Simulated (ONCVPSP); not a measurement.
# Pseudopotential generation for Cl: ONCV, PBE

Do these settings give a usable potential? It is generated, then checked for transferability, scattering, ghosts and hardness.

Program: ONCVPSP 4.0.1.1 (patched build). Reference atom: PBE, scalar-relativistic, spherical and spin-unpolarised. All values are calculated.

## (1) The atom and the settings

The settings as typed:

```
element                 : chlorine (Cl, Z = 17)
type                    : optimised norm-conserving Vanderbilt (ONCV)
frozen core             : [Ne]
valence charge          : 7
reference configuration : 3s2 3p5
partial waves           : 3s: rc 1.05 bohr, ncon 5, nbas 8, qcut 5 1/bohr, 2 projectors, debl 0.4 Ha; 3p: rc 1.00 bohr, ncon 4, nbas 9, qcut 9.3 1/bohr, 1 projector; d scattering state at 0.04 Ha: rc 1.05 bohr, ncon 4, nbas 8, qcut 10.4 1/bohr, 2 projectors, debl 2.3 Ha
local potential         : polynomial inside 0.85 bohr (lpopt 5, dvloc0 6 Ha)
core correction         : not asked for
```

The outer shells as boxes (Hund's rule for the drawing; the calculation is spin-unpolarised):

```
[Ne] core
3s [↑↓]
3p [↑↓][↑↓][↑ ]
```

An earlier all-electron run gives the scale for the radii.

All-electron outer shells of the reference configuration (PBE, scalar-relativistic, ld1.x):

| shell | level (eV) | outermost node (bohr) | outermost maximum (bohr) |
| --- | --- | --- | --- |
| 2s | -252.70 | 0.12 | 0.36 |
| 2p | -191.63 | – | 0.30 |
| 3s | -20.69 | 0.55 | 1.29 |
| 3p | -8.59 | 0.53 | 1.43 |

## (2) Generation

Cl.dat

```
# ATOM AND REFERENCE CONFIGURATION
# atsym  z   nc   nv     iexc    psfile
  Cl 17.00    3    2        4      upf
#
#   n    l    f
    1    0    2.00
    2    0    2.00
    2    1    6.00
    3    0    2.00
    3    1    5.00
#
# PSEUDOPOTENTIAL AND OPTIMIZATION
# lmax
    2
#
#   l,   rc,      ep,       ncon, nbas, qcut
    0    1.05    0.00    5    8    5.00
    1    1.00    0.00    4    9    9.30
    2    1.05    0.04    4    8   10.40
#
# LOCAL POTENTIAL
# lloc, lpopt,  rc(5),   dvloc0
    4    5    0.85    6.00
#
# VANDERBILT-KLEINMAN-BYLANDER PROJECTORs
# l, nproj, debl
    0    2    0.40
    1    1    3.80
    2    2    2.30
#
# MODEL CORE CHARGE
# icmod, fcfact, rcfact
    0    0.00    0.00
#
# LOG DERIVATIVE ANALYSIS
# epsh1, epsh2, depsh
   -2.00    5.00    0.02
#
# OUTPUT GRID
# rlmax, drl
    6.00    0.01
#
# TEST CONFIGURATIONS
# ncnf
    4
# nvcnf
#   n    l    f
    2
    3    0    2.00
    3    1    4.00
#
    2
    3    0    2.00
    3    1    3.00
#
    2
    3    0    2.00
    3    1    2.00
#
    2
    3    0    1.00
    3    1    6.00
#
```

Run with:

```sh
$ oncvpsp.x < Cl.dat > Cl.out
```

What the program wrote to Cl.out (without the consistency checks and plot data):

```text
ONCVPSP  (Optimized Norm-Conservinng Vanderbilt PSeudopotential)
scalar-relativistic version 4.0.1.1, modified

#   n    l    f        energy (Ha)
    1    0    2.00    -1.0110868E+02
    2    0    2.00    -9.2864454E+00
    2    1    6.00    -7.0422518E+00
    3    0    2.00    -7.6041725E-01
    3    1    5.00    -3.1586689E-01

Reference configufation results
  iterations    23
  all-electron total energy (Ha)   -4.61433302D+02

Begin loop to  construct optimized pseudo wave functions
and semi-local pseudopoentials for all angular momenta

WARNING wellstate: negative energy specified for n= 4 l=  0
WARNING scattering state with energy  0.25000000
WARNING will be used for the first projector

   Wellstate for l =  0  n =  4
     eigenvalue =   0.2500
     asymptotic potential =   0.7500
     half-point radius =  5.1298

Calculating optimized projector #   1

 for l=   0

    Fraction of norm inside rc  0.194371
    Optimizing pswf for qcut=   5.01 a_B^-1,  ecut=  12.54 Ha
    Residual kinetic energy error=  3.23D-02 Ha

    Energy error per electron        Cutoff
         Ha          eV             Ha
         0.01000     0.27211       95.54
         0.00100     0.02721      139.86
         0.00010     0.00272      160.49
         0.00001     0.00027      193.55

Calculating optimized projector #   2

 for l=   0

    Fraction of norm inside rc  0.041513
    Optimizing pswf for qcut=   5.01 a_B^-1,  ecut=  12.54 Ha
    Residual kinetic energy error=  2.68D-03 Ha

    Energy error per electron        Cutoff
         Ha          eV             Ha
         0.01000     0.27211        8.54
         0.00100     0.02721       45.91
         0.00010     0.00272      183.55
         0.00001     0.00027      213.28

Calculating optimized projector #   1

 for l=   1

    Fraction of norm inside rc  0.110635
    Optimizing pswf for qcut=   9.30 a_B^-1,  ecut=  43.23 Ha
    Residual kinetic energy error=  1.17D-03 Ha

    Energy error per electron        Cutoff
         Ha          eV             Ha
         0.01000     0.27211       24.74
         0.00100     0.02721       45.22
         0.00010     0.00272      251.39
         0.00001     0.00027      302.99

   Wellstate for l =  2  n =  3
     eigenvalue =   0.0400
     asymptotic potential =   0.5400
     half-point radius = 46.8822

   Wellstate for l =  2  n =  4
     eigenvalue =   2.3400
     asymptotic potential =   2.8400
     half-point radius =  2.4947

Calculating optimized projector #   1

 for l=   2

    Fraction of norm inside rc  0.000148
    Optimizing pswf for qcut=  10.41 a_B^-1,  ecut=  54.22 Ha
    Residual kinetic energy error=  1.05D-07 Ha

    Energy error per electron        Cutoff
         Ha          eV             Ha
         0.01000     0.27211        0.05
         0.00100     0.02721        2.13
         0.00010     0.00272       12.82
         0.00001     0.00027       29.14

Calculating optimized projector #   2

 for l=   2

    Fraction of norm inside rc  0.173210
    Optimizing pswf for qcut=  10.41 a_B^-1,  ecut=  54.22 Ha
    Residual kinetic energy error=  4.59D-04 Ha

    Energy error per electron        Cutoff
         Ha          eV             Ha
         0.01000     0.27211       37.59
         0.00100     0.02721       50.28
         0.00010     0.00272       76.31
         0.00001     0.00027      144.48

Construct Vanderbilt / Kleinmman-Bylander projectors

B matrix Hermiticity error, ll=   0
   1   2    4.3603E-05

  Orthonormal projector coefficients -8.2640E+01  7.9520E+00

B matrix Hermiticity error, ll=   2
   1   2    3.3532E-06

  Orthonormal projector coefficients -7.5032E+00 -2.0708E+00

Pseudoatom total energy  -14.927540

Diagnostic tests using Vanderbilt-Kleinman-Bylander pseudopotentials
  1 or more projectors used as specified by nproj input data

   l    rcore       rmatch      e in        delta e   norm test  slope test

   0   1.0538560   1.0858534  -0.7604173   0.0000016   1.0000577   1.0000383
   0   1.0538560   1.0858534   0.2500000   0.0000350   1.0002088   1.0002088

   1   1.0046099   1.0351120  -0.3158669   0.0000197   1.0000338   1.0000206

   2   1.0538560   1.0858534   0.0400000   0.0000353   1.0001027   1.0001027
   2   1.0538560   1.0858534   2.3400000   0.0000433   1.0001962   1.0001962

 Testing for bound ghosts
   n   l    E NL Schr. Eq   E Basis Diag.   E Cutoff

       0                       -8.105336    233.73  WARNING - GHOST(-)
   1   0       -0.760416       -0.715759    233.73

   2   1       -0.315847       -0.186694    296.76

 Testing for highly-localized positive-energy ghosts
       l    <radius>/rc     E Basis Diag.   E Cutoff

       0        0.568089       19.474305    233.73  WARNING - GHOST(+)

       0        0.830879       68.577031    233.73  WARNING - GHOST(+)

Test configuration 0

   n   l     f        eae           eps        diff
   1   0  2.0000 -101.10868280
   2   0  2.0000   -9.28644538
   2   1  6.0000   -7.04225176
   3   0  2.0000   -0.76041725   -0.76041563    1.62D-06
   3   1  5.0000   -0.31586689   -0.31584722    1.97D-05

    Total energies and differences
      AE_ref= -4.61433302D+02  AE_tst= -4.61433302D+02  dif=  0.00D+00
      PS_ref= -1.49275399D+01  PS_tst= -1.49275399D+01  dif= -5.33D-15
      PSP excitation error=  5.33D-15

Test configuration 1

   n   l     f        eae           eps        diff
   1   0  2.0000 -101.58997250
   2   0  2.0000   -9.75782389
   2   1  6.0000   -7.51474620
   3   0  2.0000   -1.17943899   -1.17898105    4.58D-04
   3   1  4.0000   -0.71388463   -0.71350630    3.78D-04

    Total energies and differences
      AE_ref= -4.61433302D+02  AE_tst= -4.60923400D+02  dif=  5.10D-01
      PS_ref= -1.49275399D+01  PS_tst= -1.44177628D+01  dif=  5.10D-01
      PSP excitation error=  1.26D-04

Test configuration 2

   n   l     f        eae           eps        diff
   1   0  2.0000 -102.16287788
   2   0  2.0000  -10.31132582
   2   1  6.0000   -8.07035097
   3   0  2.0000   -1.65066312   -1.64928957    1.37D-03
   3   1  3.0000   -1.16439521   -1.16326476    1.13D-03

    Total energies and differences
      AE_ref= -4.61433302D+02  AE_tst= -4.59988241D+02  dif=  1.45D+00
      PS_ref= -1.49275399D+01  PS_tst= -1.34832517D+01  dif=  1.44D+00
      PSP excitation error=  7.73D-04

Test configuration 3

   n   l     f        eae           eps        diff
   1   0  2.0000 -102.81896836
   2   0  2.0000  -10.93703232
   2   1  6.0000   -8.69929363
   3   0  2.0000   -2.16371979   -2.16088817    2.83D-03
   3   1  2.0000   -1.65791535   -1.65561601    2.30D-03

    Total energies and differences
      AE_ref= -4.61433302D+02  AE_tst= -4.58580469D+02  dif=  2.85D+00
      PS_ref= -1.49275399D+01  PS_tst= -1.20770617D+01  dif=  2.85D+00
      PSP excitation error=  2.35D-03

Test configuration 4

   n   l     f        eae           eps        diff
   1   0  2.0000 -101.15939060
   2   0  2.0000   -9.33659213
   2   1  6.0000   -7.09176892
   3   0  1.0000   -0.78450552   -0.78411243    3.93D-04
   3   1  6.0000   -0.33585091   -0.33572903    1.22D-04

    Total energies and differences
      AE_ref= -4.61433302D+02  AE_tst= -4.60986679D+02  dif=  4.47D-01
      PS_ref= -1.49275399D+01  PS_tst= -1.44810489D+01  dif=  4.46D-01
      PSP excitation error=  1.33D-04
```

It took 3.5 s on 1 thread of Intel Xeon Platinum 8375C at 2.90GHz, shared host.

The projector energies used in the s channel were -0.760, 0.250 Ha; the program set a typed value aside.

Partial waves on a coarse radial grid (AE all-electron, PS pseudo):

```tsv
r (bohr)	3p AE	3p PS
0.053	-0.0800	0.0051
0.105	-0.2047	0.0190
0.158	-0.3029	0.0405
0.210	-0.3524	0.0672
0.262	-0.3570	0.0986
0.315	-0.3242	0.1343
0.368	-0.2641	0.1716
0.420	-0.1876	0.2073
0.473	-0.0991	0.2417
0.525	-0.0077	0.2748
0.578	0.0858	0.3096
0.630	0.1749	0.3451
0.683	0.2609	0.3815
0.735	0.3393	0.4168
0.788	0.4123	0.4539
0.840	0.4768	0.4941
0.893	0.5355	0.5398
0.945	0.5860	0.5864
0.998	0.6305	0.6305
1.050	0.6675	0.6674
1.102	0.6982	0.6982
1.155	0.7236	0.7236
1.208	0.7434	0.7434
1.260	0.7578	0.7578
1.313	0.7680	0.7680
1.365	0.7740	0.7740
```

## (3) Transferability, from the output's test configurations

The tests as a table, with energies relative to 3s2 3p5.

| valence configuration | charge | ΔE all-electron (eV) | error AE − PS (meV) |
| --- | --- | --- | --- |
| 3s2 3p4 | +1 | 13.875 | +3.4 |
| 3s2 3p3 | +2 | 39.322 | +21 |
| 3s2 3p2 | +3 | 77.629 | +64 |
| 3s1 3p6 | 0 | 12.153 | +3.6 |

## (4) Logarithmic derivatives

Taken from the files of the generation run. The phase is arctan(r·R′/R) of the radial function R, unwrapped, with energies in Ha. A pole is an energy at which the radial function vanishes at the test radius. The pseudo phase is shifted by a multiple of π to meet the all-electron one at the reference energy. Levels narrower than the energy grid can be missing from the poles. The last column is the largest difference on the grid between −0.5 and +0.5 Ha.

```tsv
channel	radius (bohr)	reference (Ha)	poles AE	poles PS	window around the reference with phases within 0.05 rad (Ha)	largest difference near zero (rad)
s	1.07	-0.76	none	none	the whole range	0.000
p	1.02	-0.32	none	4.96	below 1.0	0.016
d	1.07	0.04	none	none	the whole range	0.000
```

Phases (rad) along the scan:

```tsv
E (Ha)	p AE	p PS	s AE	s PS
-1.98	0.798	0.762	0.453	0.454
-1.62	0.701	0.674	0.281	0.281
-1.26	0.583	0.566	0.080	0.080
-0.90	0.440	0.431	-0.137	-0.137
-0.54	0.268	0.267	-0.351	-0.351
-0.18	0.072	0.071	-0.547	-0.547
0.18	-0.139	-0.147	-0.713	-0.713
0.54	-0.347	-0.371	-0.850	-0.850
0.90	-0.536	-0.582	-0.962	-0.961
1.26	-0.699	-0.765	-1.051	-1.051
1.62	-0.834	-0.918	-1.125	-1.125
1.98	-0.945	-1.043	-1.186	-1.185
2.34	-1.035	-1.146	-1.236	-1.236
2.70	-1.109	-1.231	-1.279	-1.279
3.06	-1.170	-1.303	-1.316	-1.316
3.42	-1.222	-1.365	-1.348	-1.348
3.78	-1.266	-1.419	-1.377	-1.376
4.14	-1.304	-1.469	-1.401	-1.401
4.50	-1.337	-1.515	-1.424	-1.423
4.86	-1.366	-1.559	-1.444	-1.443
```

## (5) Convergence and ghost test

From the same output: the cutoffs (Ha) at which the residual kinetic energy of the hardest occupied pseudo-wave falls to 1 and 0.1 mHa per electron are 140 Ha and 251 Ha.

The program's own ghost test: GHOST(-) flagged for s at -220.6 eV; GHOST(+) flagged for s at 529.9 eV, s at 1866.1 eV.

Cutoff (Ha) at which the first wave of each channel reaches a given error (Ha per electron):

```tsv
error	s	p	d
1.0e-02	95.5	24.7	0.1
3.2e-03	124.5	35.4	0.3
1.0e-03	139.9	45.2	2.1
3.2e-04	151.1	164.0	6.4
1.0e-04	160.5	251.4	12.8
3.2e-05	168.7	273.5	21.1
1.0e-05	193.6	303.0	29.1
```

## (6) Results

```
                                                quantity                      value
  cutoffs for 1 and 0.1 mHa per electron, occupied waves          140 Ha and 251 Ha
                                            bound ghosts            s at -220.56 eV
                                          GHOST(+) flags  s at 530 eV, s at 1866 eV
                            largest test error (AE − PS)       +64 meV, for 3s2 3p2
largest phase difference near zero energy, channels read                  0.016 rad
                 projector energies reset by the program        s: -0.760, 0.250 Ha
```

In words: It has a bound ghost (s), a state that the atom doesn't have, and that rules the file out. By total energies transferability is fair: the largest error is 64 meV on 77.6 eV, for 3s2 3p2. That test lies far up in energy; among those under 40 eV, nearer to bonding, the largest error is 21 meV. By its cutoff, 140 Ha for the looser tolerance, it is very hard. At the looser tolerance the 3s wave is the slowest; 3p needs 45 Ha. Near zero energy the phases of the channels with partial waves agree within 0.016 rad. The program also flags highly localised states, GHOST(+) (s). These are tests on the free atom; a crystal test is still owed.
